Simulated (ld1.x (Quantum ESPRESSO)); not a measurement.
# Pd: generating and testing an ultrasoft potential, part 2 of 2

Do these settings give a usable potential? It is generated, then checked for transferability, scattering, ghosts and hardness.

ld1.x (Quantum ESPRESSO) 7.5; LDA (PW92), scalar-relativistic. The steps go on from the part before.

### 3 Configuration tests

Pd.test.in reads:

```
 &input
   title='Pd', zed=46., rel=1, dft='PW', iswitch=2,
   config='[Kr] 4d8 5s0 5p0'
 /
 &test
   file_pseudo='Pd.UPF', nconf=10,
   configts(1)='4p6 4d8 5s0 5p0',
   configts(2)='4p6 4d10 5s0 5p0',
   configts(3)='4p6 4d9 5s0 5p0',
   configts(4)='4p6 4d7 5s0 5p0',
   configts(5)='4p6 4d9 5s1 5p0',
   configts(6)='4p6 4d9 5s0 5p1',
   configts(7)='4p6 4d9.5 5s0 5p0',
   configts(8)='4p5 4d10 5s0 5p0',
   configts(9)='4p6 4d8 5s0 5p0', lsdts(9)=1,
   configts(10)='4p6 4d9 5s0 5p0', lsdts(10)=1
 /
```

On the command line:

```sh
$ ld1.x < Pd.test.in > Pd.test.out
```

Pd.test.out, the pseudopotential blocks:

```text
     ---------------------- Testing the pseudopotential ----------------------

     Pd
     scalar relativistic calculation

     atomic number is 46.00   valence charge is 16.00
     dft =PW   lsd =0 sic =0 latt =0  beta=0.20 tr2=1.0E-14
     mesh =1235 r(mesh) =  99.12271 xmin = -7.00 dx = 0.01250

     n l     nl             e AE (Ry)        e PS (Ry)    De AE-PS (Ry)
     2 1     4P   1( 6.00)       -5.60287       -5.60287       -0.00000
     3 2     4D   1( 8.00)       -2.02698       -2.02699        0.00000
     1 0     5S   1( 0.00)       -1.51247       -1.51247        0.00000
     3 1     5P   1( 0.00)       -1.04476       -1.04475       -0.00001

     eps = 5.4E-17  iter =  4

     Etot =  -10080.025858 Ry,   -5040.012929 Ha, -137145.738499 eV
     Etotps =  -196.650185 Ry,     -98.325092 Ha,   -2675.562069 eV

     Ekin =      83.436946 Ry,      41.718473 Ha,    1135.217489 eV
     Encl =    -375.520144 Ry,    -187.760072 Ha,   -5109.211845 eV
     Ehrt =     146.346691 Ry,      73.173345 Ha,    1991.148167 eV
     Ecxc =     -27.561562 Ry,     -13.780781 Ha,    -374.994150 eV
     (Ecc =      -4.838224 Ry,      -2.419112 Ha,     -65.827395 eV)
     Epseu=     -23.352116 Ry,     -11.676058 Ha,    -317.721729 eV

     ---------------------- End of pseudopotential test ----------------------

     ---------------------- Testing the pseudopotential ----------------------

     Pd
     scalar relativistic calculation

     atomic number is 46.00   valence charge is 16.00
     dft =PW   lsd =0 sic =0 latt =0  beta=0.20 tr2=1.0E-14
     mesh =1235 r(mesh) =  99.12271 xmin = -7.00 dx = 0.01250

     n l     nl             e AE (Ry)        e PS (Ry)    De AE-PS (Ry)
     2 1     4P   1( 6.00)       -3.77496       -3.77138       -0.00358
     3 2     4D   1(10.00)       -0.31669       -0.31636       -0.00033
     1 0     5S   1( 0.00)       -0.26540       -0.26584        0.00043
     3 1     5P   1( 0.00)       -0.02615       -0.02670        0.00055

     eps = 8.4E-15  iter = 11

     Etot =  -10082.265343 Ry,   -5041.132671 Ha, -137176.208239 eV
     Etotps =  -198.888442 Ry,     -99.444221 Ha,   -2706.015105 eV
     dEtot_ae =      -2.239485 Ry
     dEtot_ps =      -2.238257 Ry,   Delta E=      -0.001228 Ry

     Ekin =      85.851361 Ry,      42.925681 Ha,    1168.067277 eV
     Encl =    -405.387776 Ry,    -202.693888 Ha,   -5515.581680 eV
     Ehrt =     173.107549 Ry,      86.553775 Ha,    2355.248194 eV
     Ecxc =     -29.215252 Ry,     -14.607626 Ha,    -397.493754 eV
     (Ecc =      -4.838224 Ry,      -2.419112 Ha,     -65.827395 eV)
     Epseu=     -23.244324 Ry,     -11.622162 Ha,    -316.255141 eV

     ---------------------- End of pseudopotential test ----------------------

     ---------------------- Testing the pseudopotential ----------------------

     Pd
     scalar relativistic calculation

     atomic number is 46.00   valence charge is 16.00
     dft =PW   lsd =0 sic =0 latt =0  beta=0.20 tr2=1.0E-14
     mesh =1235 r(mesh) =  99.12271 xmin = -7.00 dx = 0.01250

     n l     nl             e AE (Ry)        e PS (Ry)    De AE-PS (Ry)
     2 1     4P   1( 6.00)       -4.60341       -4.60012       -0.00329
     3 2     4D   1( 9.00)       -1.09419       -1.09328       -0.00091
     1 0     5S   1( 0.00)       -0.83594       -0.83606        0.00012
     3 1     5P   1( 0.00)       -0.46888       -0.46971        0.00082

     eps = 9.5E-17  iter =  9

     Etot =  -10081.575392 Ry,   -5040.787696 Ha, -137166.820974 eV
     Etotps =  -198.199176 Ry,     -99.099588 Ha,   -2696.637172 eV
     dEtot_ae =      -1.549533 Ry
     dEtot_ps =      -1.548991 Ry,   Delta E=      -0.000542 Ry

     Ekin =      84.990894 Ry,      42.495447 Ha,    1156.360023 eV
     Encl =    -391.940087 Ry,    -195.970043 Ha,   -5332.616543 eV
     Ehrt =     160.559105 Ry,      80.279552 Ha,    2184.517908 eV
     Ecxc =     -28.502957 Ry,     -14.251479 Ha,    -387.802490 eV
     (Ecc =      -4.838224 Ry,      -2.419112 Ha,     -65.827395 eV)
     Epseu=     -23.306131 Ry,     -11.653066 Ha,    -317.096069 eV

     ---------------------- End of pseudopotential test ----------------------

     ---------------------- Testing the pseudopotential ----------------------

     Pd
     scalar relativistic calculation

     atomic number is 46.00   valence charge is 16.00
     dft =PW   lsd =0 sic =0 latt =0  beta=0.20 tr2=1.0E-14
     mesh =1235 r(mesh) =  99.12271 xmin = -7.00 dx = 0.01250

     n l     nl             e AE (Ry)        e PS (Ry)    De AE-PS (Ry)
     2 1     4P   1( 6.00)       -6.72811       -6.73602        0.00791  !
     3 2     4D   1( 7.00)       -3.07703       -3.08089        0.00386
     1 0     5S   1( 0.00)       -2.26988       -2.26951       -0.00038
     3 1     5P   1( 0.00)       -1.71279       -1.70993       -0.00286

     eps = 1.7E-15  iter = 10

     Etot =  -10077.482879 Ry,   -5038.741440 Ha, -137111.139506 eV
     Etotps =  -194.105323 Ry,     -97.052661 Ha,   -2640.937453 eV
     dEtot_ae =       2.542979 Ry
     dEtot_ps =       2.544862 Ry,   Delta E=      -0.001883 Ry

     Ekin =      81.205130 Ry,      40.602565 Ha,    1104.852075 eV
     Encl =    -356.842900 Ry,    -178.421450 Ha,   -4855.094989 eV
     Ehrt =     131.340933 Ry,      65.670466 Ha,    1786.984426 eV
     Ecxc =     -26.443890 Ry,     -13.221945 Ha,    -359.787451 eV
     (Ecc =      -4.838224 Ry,      -2.419112 Ha,     -65.827395 eV)
     Epseu=     -23.364595 Ry,     -11.682298 Ha,    -317.891515 eV

     ---------------------- End of pseudopotential test ----------------------

     ---------------------- Testing the pseudopotential ----------------------

     Pd
     scalar relativistic calculation

     atomic number is 46.00   valence charge is 16.00
     dft =PW   lsd =0 sic =0 latt =0  beta=0.20 tr2=1.0E-14
     mesh =1235 r(mesh) =  99.12271 xmin = -7.00 dx = 0.01250

     n l     nl             e AE (Ry)        e PS (Ry)    De AE-PS (Ry)
     2 1     4P   1( 6.00)       -4.01121       -4.00896       -0.00225
     3 2     4D   1( 9.00)       -0.50713       -0.50650       -0.00062
     1 0     5S   1( 1.00)       -0.34193       -0.34202        0.00009
     3 1     5P   1( 0.00)       -0.06645       -0.06682        0.00036

     eps = 6.3E-15  iter = 10

     Etot =  -10082.159380 Ry,   -5041.079690 Ha, -137174.766545 eV
     Etotps =  -198.783390 Ry,     -99.391695 Ha,   -2704.585806 eV
     dEtot_ae =      -2.133522 Ry
     dEtot_ps =      -2.133205 Ry,   Delta E=      -0.000317 Ry

     Ekin =      84.211841 Ry,      42.105920 Ha,    1145.760463 eV
     Encl =    -401.324187 Ry,    -200.662094 Ha,   -5460.293733 eV
     Ehrt =     169.739558 Ry,      84.869779 Ha,    2309.424335 eV
     Ecxc =     -28.854371 Ry,     -14.427186 Ha,    -392.583719 eV
     (Ecc =      -4.838224 Ry,      -2.419112 Ha,     -65.827395 eV)
     Epseu=     -22.556231 Ry,     -11.278115 Ha,    -306.893151 eV

     ---------------------- End of pseudopotential test ----------------------

     ---------------------- Testing the pseudopotential ----------------------

     Pd
     scalar relativistic calculation

     atomic number is 46.00   valence charge is 16.00
     dft =PW   lsd =0 sic =0 latt =0  beta=0.20 tr2=1.0E-14
     mesh =1235 r(mesh) =  99.12271 xmin = -7.00 dx = 0.01250

     n l     nl             e AE (Ry)        e PS (Ry)    De AE-PS (Ry)
     2 1     4P   1( 6.00)       -4.14738       -4.14531       -0.00207
     3 2     4D   1( 9.00)       -0.63929       -0.63852       -0.00077
     1 0     5S   1( 0.00)       -0.43412       -0.43404       -0.00008
     3 1     5P   1( 1.00)       -0.13703       -0.13714        0.00011

     eps = 6.1E-15  iter = 15

     Etot =  -10081.874239 Ry,   -5040.937120 Ha, -137170.887001 eV
     Etotps =  -198.498444 Ry,     -99.249222 Ha,   -2700.708913 eV
     dEtot_ae =      -1.848381 Ry
     dEtot_ps =      -1.848259 Ry,   Delta E=      -0.000122 Ry

     Ekin =      85.627772 Ry,      42.813886 Ha,    1165.025191 eV
     Encl =    -399.168415 Ry,    -199.584208 Ha,   -5430.962965 eV
     Ehrt =     167.612774 Ry,      83.806387 Ha,    2280.487968 eV
     Ecxc =     -28.724567 Ry,     -14.362284 Ha,    -390.817644 eV
     (Ecc =      -4.838224 Ry,      -2.419112 Ha,     -65.827395 eV)
     Epseu=     -23.846008 Ry,     -11.923004 Ha,    -324.441464 eV

     ---------------------- End of pseudopotential test ----------------------

     ---------------------- Testing the pseudopotential ----------------------

     Pd
     scalar relativistic calculation

     atomic number is 46.00   valence charge is 16.00
     dft =PW   lsd =0 sic =0 latt =0  beta=0.20 tr2=1.0E-14
     mesh =1235 r(mesh) =  99.12271 xmin = -7.00 dx = 0.01250

     n l     nl             e AE (Ry)        e PS (Ry)    De AE-PS (Ry)
     2 1     4P   1( 6.00)       -4.16340       -4.15971       -0.00370
     3 2     4D   1( 9.50)       -0.68226       -0.68155       -0.00072
     1 0     5S   1( 0.00)       -0.53487       -0.53513        0.00026
     3 1     5P   1( 0.00)       -0.22561       -0.22641        0.00080

     eps = 2.4E-16  iter =  9

     Etot =  -10082.017769 Ry,   -5041.008885 Ha, -137172.839830 eV
     Etotps =  -198.641144 Ry,     -99.320572 Ha,   -2702.650447 eV
     dEtot_ae =      -1.991911 Ry
     dEtot_ps =      -1.990959 Ry,   Delta E=      -0.000952 Ry

     Ekin =      85.508419 Ry,      42.754210 Ha,    1163.401312 eV
     Encl =    -399.104384 Ry,    -199.552192 Ha,   -5430.091773 eV
     Ehrt =     167.122825 Ry,      83.561413 Ha,    2273.821873 eV
     Ecxc =     -28.892467 Ry,     -14.446233 Ha,    -393.102035 eV
     (Ecc =      -4.838224 Ry,      -2.419112 Ha,     -65.827395 eV)
     Epseu=     -23.275538 Ry,     -11.637769 Ha,    -316.679824 eV

     ---------------------- End of pseudopotential test ----------------------

     ---------------------- Testing the pseudopotential ----------------------

     Pd
     scalar relativistic calculation

     atomic number is 46.00   valence charge is 16.00
     dft =PW   lsd =0 sic =0 latt =0  beta=0.20 tr2=1.0E-14
     mesh =1235 r(mesh) =  99.12271 xmin = -7.00 dx = 0.01250

     n l     nl             e AE (Ry)        e PS (Ry)    De AE-PS (Ry)
     2 1     4P   1( 5.00)       -4.69739       -4.70143        0.00404
     3 2     4D   1(10.00)       -1.15330       -1.15402        0.00072
     1 0     5S   1( 0.00)       -0.84386       -0.84287       -0.00099
     3 1     5P   1( 0.00)       -0.47125       -0.47009       -0.00115

     eps = 7.6E-15  iter =  8

     Etot =  -10078.051010 Ry,   -5039.025505 Ha, -137118.869321 eV
     Etotps =  -194.671827 Ry,     -97.335914 Ha,   -2648.645140 eV
     dEtot_ae =       1.974848 Ry
     dEtot_ps =       1.978358 Ry,   Delta E=      -0.003510 Ry

     Ekin =      89.175338 Ry,      44.587669 Ha,    1213.292277 eV
     Encl =    -390.025399 Ry,    -195.012700 Ha,   -5306.565895 eV
     Ehrt =     159.404862 Ry,      79.702431 Ha,    2168.813629 eV
     Ecxc =     -28.329545 Ry,     -14.164772 Ha,    -385.443090 eV
     (Ecc =      -4.838224 Ry,      -2.419112 Ha,     -65.827395 eV)
     Epseu=     -24.897082 Ry,     -12.448541 Ha,    -338.742061 eV

     ---------------------- End of pseudopotential test ----------------------

     ---------------------- Testing the pseudopotential ----------------------

     Pd
     scalar relativistic calculation

     atomic number is 46.00   valence charge is 16.00
     dft =PW   lsd =1 sic =0 latt =0  beta=0.20 tr2=1.0E-14
     mesh =1235 r(mesh) =  99.12271 xmin = -7.00 dx = 0.01250

     n l     nl             e AE (Ry)        e PS (Ry)    De AE-PS (Ry)
     2 1     4P   1( 3.00)       -5.64965       -5.65155        0.00189
     3 2     4D   1( 5.00)       -2.07132       -2.07278        0.00145
     1 0     5S   1( 0.00)       -1.53312       -1.53366        0.00054
     3 1     5P   1( 0.00)       -1.05844       -1.05824       -0.00020
     2 1     4P   2( 3.00)       -5.54628       -5.54350       -0.00278
     3 2     4D   2( 3.00)       -1.97389       -1.97184       -0.00205
     1 0     5S   2( 0.00)       -1.48762       -1.48698       -0.00064
     3 1     5P   2( 0.00)       -1.02816       -1.02833        0.00017

     eps = 4.4E-15  iter =  6

     Etot =  -10080.074494 Ry,   -5040.037247 Ha, -137146.400223 eV
     Etotps =  -196.700583 Ry,     -98.350292 Ha,   -2676.247773 eV
     dEtot_ae =      -0.048636 Ry
     dEtot_ps =      -0.050398 Ry,   Delta E=       0.001763 Ry

     Ekin =      83.472064 Ry,      41.736032 Ha,    1135.695284 eV
     Encl =    -375.583746 Ry,    -187.791873 Ha,   -5110.077190 eV
     Ehrt =     146.391544 Ry,      73.195772 Ha,    1991.758430 eV
     Ecxc =     -27.618961 Ry,     -13.809480 Ha,    -375.775103 eV
     (Ecc =      -4.838224 Ry,      -2.419112 Ha,     -65.827395 eV)
     Epseu=     -23.361485 Ry,     -11.680742 Ha,    -317.849194 eV

     ---------------------- End of pseudopotential test ----------------------

     ---------------------- Testing the pseudopotential ----------------------

     Pd
     scalar relativistic calculation

     atomic number is 46.00   valence charge is 16.00
     dft =PW   lsd =1 sic =0 latt =0  beta=0.20 tr2=1.0E-14
     mesh =1235 r(mesh) =  99.12271 xmin = -7.00 dx = 0.01250

     n l     nl             e AE (Ry)        e PS (Ry)    De AE-PS (Ry)
     2 1     4P   1( 3.00)       -4.62623       -4.62391       -0.00232
     3 2     4D   1( 5.00)       -1.11530       -1.11507       -0.00023
     1 0     5S   1( 0.00)       -0.84495       -0.84521        0.00026
     3 1     5P   1( 0.00)       -0.47395       -0.47472        0.00077
     2 1     4P   2( 3.00)       -4.57811       -4.57366       -0.00445
     3 2     4D   2( 4.00)       -1.07098       -1.06927       -0.00171
     1 0     5S   2( 0.00)       -0.82608       -0.82604       -0.00004
     3 1     5P   2( 0.00)       -0.46332       -0.46421        0.00088

     eps = 4.5E-15  iter =  9

     Etot =  -10081.586467 Ry,   -5040.793233 Ha, -137166.971657 eV
     Etotps =  -198.210626 Ry,     -99.105313 Ha,   -2696.792951 eV
     dEtot_ae =      -1.560608 Ry
     dEtot_ps =      -1.560441 Ry,   Delta E=      -0.000167 Ry

     Ekin =      84.999205 Ry,      42.499602 Ha,    1156.473097 eV
     Encl =    -391.956926 Ry,    -195.978463 Ha,   -5332.845646 eV
     Ehrt =     160.571546 Ry,      80.285773 Ha,    2184.687173 eV
     Ecxc =     -28.516293 Ry,     -14.258146 Ha,    -387.983925 eV
     (Ecc =      -4.838224 Ry,      -2.419112 Ha,     -65.827395 eV)
     Epseu=     -23.308158 Ry,     -11.654079 Ha,    -317.123650 eV

     ---------------------- End of pseudopotential test ----------------------
```

The tests as a table, with energies relative to 4p6 4d8 5s0 5p0. Spin-polarised rows fill open shells by Hund's rule and count from the unpolarised reference.

```csv
valence configuration,charge,ΔE all-electron (eV),error AE − PS (meV)
4p6 4d10 5s0 5p0,0,-30.470,-17
4p6 4d9 5s0 5p0,+1,-21.082,-7.4
4p6 4d7 5s0 5p0,+3,34.599,-26
4p6 4d9 5s1 5p0,0,-29.028,-4.3
4p6 4d9 5s0 5p1,0,-25.149,-1.7
4p6 4d9.5 5s0 5p0,+0.5,-27.101,-13
4p5 4d10 5s0 5p0,+1,26.869,-48
4p6 4d8 5s0 5p0 (spin-polarised),+2,-0.662,+24
4p6 4d9 5s0 5p0 (spin-polarised),+1,-21.233,-2.3
```

### 4 Logarithmic derivatives

Taken from the files of the generation run. The phase is arctan(r·u′/u) with u = r·R, unwrapped, with energies in Ry. A pole is an energy at which the radial function vanishes at the test radius. The pseudo phase is shifted by a multiple of π to meet the all-electron one at the reference energy. Levels narrower than the energy grid can be missing from the poles. The last column is the largest difference on the grid between −1 and +1 Ry.

| channel | radius (bohr) | reference (Ry) | poles AE | poles PS | window around the reference with phases within 0.05 rad (Ry) | largest difference near zero (rad) |
| --- | --- | --- | --- | --- | --- | --- |
| s | 2.76 | -1.51 | -0.01 | -2.78, -0.01 | -2.7 to 3.2 | 0.000 |
| p | 2.76 | -1.04 | -5.58, 1.14 | -5.58, 1.12 | below 3.5 | 0.001 |
| d | 2.76 | -2.03 | -1.87, 3.27 | -1.87, 3.27 | the whole range | 0.003 |

Phases (rad) along the scan:

| E (Ry) | d AE | d PS | p AE | p PS |
| --- | --- | --- | --- | --- |
| -8.00 | 1.433 | 1.433 | 1.425 | 1.425 |
| -7.52 | 1.427 | 1.427 | 1.419 | 1.419 |
| -7.04 | 1.422 | 1.422 | 1.411 | 1.411 |
| -6.56 | 1.415 | 1.415 | 1.402 | 1.402 |
| -6.08 | 1.407 | 1.407 | 1.388 | 1.388 |
| -5.60 | 1.399 | 1.399 | -1.450 | -1.450 |
| -5.12 | 1.388 | 1.388 | -1.754 | -1.754 |
| -4.64 | 1.375 | 1.375 | -1.774 | -1.774 |
| -4.16 | 1.359 | 1.359 | -1.795 | -1.795 |
| -3.68 | 1.336 | 1.336 | -1.821 | -1.821 |
| -3.20 | 1.301 | 1.301 | -1.856 | -1.856 |
| -2.72 | 1.229 | 1.229 | -1.908 | -1.908 |
| -2.24 | 0.747 | 0.747 | -1.996 | -1.996 |
| -1.76 | -1.660 | -1.660 | -2.176 | -2.176 |
| -1.28 | -1.815 | -1.815 | -2.684 | -2.684 |
| -0.80 | -1.924 | -1.924 | -3.808 | -3.808 |
| -0.32 | -2.091 | -2.091 | -4.357 | -4.358 |
| 0.16 | -2.485 | -2.487 | -4.551 | -4.552 |
| 0.64 | -3.484 | -3.486 | -4.648 | -4.649 |
| 1.12 | -4.202 | -4.203 | -4.711 | -4.713 |
| 1.60 | -4.456 | -4.456 | -4.759 | -4.762 |
| 2.08 | -4.573 | -4.574 | -4.803 | -4.808 |
| 2.56 | -4.643 | -4.644 | -4.850 | -4.859 |
| 3.04 | -4.693 | -4.693 | -4.908 | -4.927 |
| 3.52 | -4.732 | -4.733 | -4.995 | -5.043 |
| 4.00 | -4.769 | -4.769 | -5.161 | -5.319 |
| 4.48 | -4.806 | -4.806 | -5.605 | -6.310 |
| 4.96 | -4.850 | -4.850 | -6.733 | -7.307 |

### 5 Plane-wave convergence, by spherical Bessel functions

This step uses the generator's waves and projectors in a separate script. Basis: spherical Bessel functions vanishing at 20 bohr, q² up to the cutoff; potential fixed at the reference.

All-electron valence levels (Ry): 5s -1.5125, 4p -5.6029, 5p -1.0448, 4d -2.0270. The lowest levels of each channel (Ry) by cutoff; the last column sums, over occupied levels, occupation times the distance from the level at 400 Ry. A positive value at high cutoff is not a bound level.

```csv
cutoff (Ry),s #1,s #2,p #1,p #2,d #1,f #1,Σ f·Δε (mRy)
8,-1.5124,-0.5413,-4.6140,-0.8463,-0.9776,-0.2813,14329.0
15,-1.6707,-1.5123,-5.4558,-0.9556,-1.2857,-0.2821,6813.7
25,-2.6620,-1.5125,-5.5924,-0.9955,-1.6686,-0.2823,2930.4
40,-2.7698,-1.5125,-5.6021,-1.0338,-1.9649,-0.2823,502.1
55,-2.7740,-1.5125,-5.6027,-1.0443,-2.0208,-0.2823,51.4
70,-2.7740,-1.5125,-5.6028,-1.0445,-2.0265,-0.2823,5.4
80,-2.7740,-1.5125,-5.6029,-1.0447,-2.0266,-0.2823,4.4
110,-2.7740,-1.5125,-5.6029,-1.0448,-2.0269,-0.2823,1.5
120,-2.7740,-1.5125,-5.6029,-1.0448,-2.0270,-0.2823,0.8
160,-2.7740,-1.5125,-5.6029,-1.0448,-2.0270,-0.2823,0.5
400,-2.7740,-1.5125,-5.6029,-1.0448,-2.0271,-0.2823,0.0
```

The sum stays within 10 mRy from 70 Ry and within 1 mRy from 120 Ry. The sum leaves out empty levels, which can need more. Ghost test: ghost state, bound below the all-electron valence or empty levels of the same l: s at -37.7 eV.

### 6 Results

What follows sums up all 2 parts.

| quantity | value |
| --- | --- |
| cutoffs for 10 and 1 mRy, occupied levels | 70 Ry and 120 Ry |
| bound ghosts | s at -37.74 eV |
| largest test error (AE − PS), unpolarised tests | -48 meV, for 4p5 4d10 5s0 5p0 |
| largest phase difference near zero energy, channels read | 0.003 rad |
| lowest eigenvalue of the overlap (Bessel basis) | 0.142 (p) |
| density cutoff estimated by the generator | 305 Ry |

**Reading.** A bound ghost (s) makes it unfit for use: electrons can fall into a state that the atom doesn't have. The worst unpolarised test, 4p5 4d10 5s0 5p0, is off by 48 meV on 26.9 eV; by total energies transferability rates as fair. By its cutoff, 70 Ry for the looser tolerance, it is of middling hardness. The slowest occupied level is 4d: taken alone it needs 70 Ry to come within 1 mRy, against 35 Ry for 4p. Near zero energy the phases of the channels with partial waves agree within 0.003 rad. The pseudo curves have a pole with no partner nearby in the atom's: s at -2.78 Ry.

Timing: the calculation behind this needed 2.1 s of wall time on one thread of Arm Neoverse V1. The machine was shared, so the time is rough.
